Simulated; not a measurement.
A first try at a relaxed scan of one distance of FGeH4Sb, SMILES [F][GeH2][SbH2], using the Python package of the program (0.2.0).

`relaxed_scan.py`:
```python
# -*- coding: utf-8 -*-
"""Relaxed scan of one distance in FGeH4Sb."""

import dft as az
import numpy as np

BASIS_SET = "def2-SVP"
XC = "pbe0"

GEOMETRY = """
F    -2.16990    0.74700   -0.06280
Ge   -0.74020    0.02240   -0.62300
Sb    1.21810    0.84280    0.82460
H    -0.79760   -1.50270   -0.49610
H    -0.47460    0.39220   -2.12140
H     0.71350   -0.12380    2.19670
H     2.31200   -0.44580    0.23630
"""

geometry = az.Crystal.molecule()
for line in GEOMETRY.strip().splitlines():
    symbol, *xyz = line.split()
    geometry = geometry.atom(symbol, [float(v) for v in xyz])

setup = (
    geometry.calculation()
    .basis(gaussian=BASIS_SET)
    .functional(XC)
)
symbols = [site.symbol for site in geometry.cartesian_sites]
pairs = [(0, 1), (1, 2), (1, 3), (1, 4), (2, 5), (2, 6)]
print("held (A)   E (eV)        ", "  ".join(f"{symbols[i]}{i}-{symbols[j]}{j}" for i, j in pairs))
for length in [1.61, 1.75, 1.89, 2.1, 2.37]:
    rep = setup.relax(constraints=[az.DistanceConstraint((2, 5), at=length)], force_tolerance=0.02, max_steps=60).report
    xyz = np.array(rep["positions_ang"])
    print(f"{length:6.2f} {rep['free_energy_ev']:14.5f}  ", "  ".join(f"{np.linalg.norm(xyz[i] - xyz[j]):.3f}" for i, j in pairs))
```

```console
$ python relaxed_scan.py
held (A)   E (eV)         F0-Ge1  Ge1-Sb2  Ge1-H3  Ge1-H4  Sb2-H5  Sb2-H6
Traceback (most recent call last):
  File "relaxed_scan.py", line 34, in <module>
    rep = setup.relax(constraints=[az.DistanceConstraint((2, 5), at=length)], force_tolerance=0.02, max_steps=60).report
          ^^^^^^^^^^^^^^^^^^^^^^^^^^^^^^^^^^^^^^^^^^^^^^^^^^^^^^^^^^^^^^^^^^^^^^^^^^^^^^^^^^^^^^^^^^^^^^^^^^^^^^^^^^^^^^
AttributeError: 'Calculation' object has no attribute 'report'
$ echo $?
1
```

Why does it end like this?

The fault: the calculation is never run. Mended:

```diff
--- before
+++ after
@@ -33,3 +33,3 @@
 for length in [1.61, 1.75, 1.89, 2.1, 2.37]:
-    rep = setup.relax(constraints=[az.DistanceConstraint((2, 5), at=length)], force_tolerance=0.02, max_steps=60).report
+    rep = setup.relax(constraints=[az.DistanceConstraint((2, 5), at=length)], force_tolerance=0.02, max_steps=60).run().report
     xyz = np.array(rep["positions_ang"])
```

After the fix:

```console
$ python relaxed_scan.py
held (A)   E (eV)         F0-Ge1  Ge1-Sb2  Ge1-H3  Ge1-H4  Sb2-H5  Sb2-H6
DeckWarning: relax.constraints: the input's atoms, or those drawn, lie off the distances that are held; a relaxation that starts there is brought onto them ahead of its first SCF, by positions alone, [...]
  1.61   -65819.53288   1.752  2.621  1.542  1.543  1.610  1.720
  1.75   -65819.61625   1.752  2.624  1.541  1.543  1.750  1.720
  1.89   -65819.45260   1.752  2.627  1.540  1.543  1.890  1.720
  2.10   -65818.98137   1.751  2.627  1.539  1.543  2.100  1.721
  2.37   -65818.24488   1.751  2.628  1.538  1.544  2.370  1.722
```
(Warnings from the package without file and line, shortened, repeats left out.)

Notes:
- Total energies depend on the basis set; only differences at equal settings carry meaning.
- The energies are electronic: no zero-point or thermal terms, and the basis set is short of its limit.
- def2 sets replace the cores of elements past krypton by effective core potentials.
- It ran for 3.4 min on 1 thread of Arm Neoverse V2, on a shared host, peak memory 0.29 GiB.
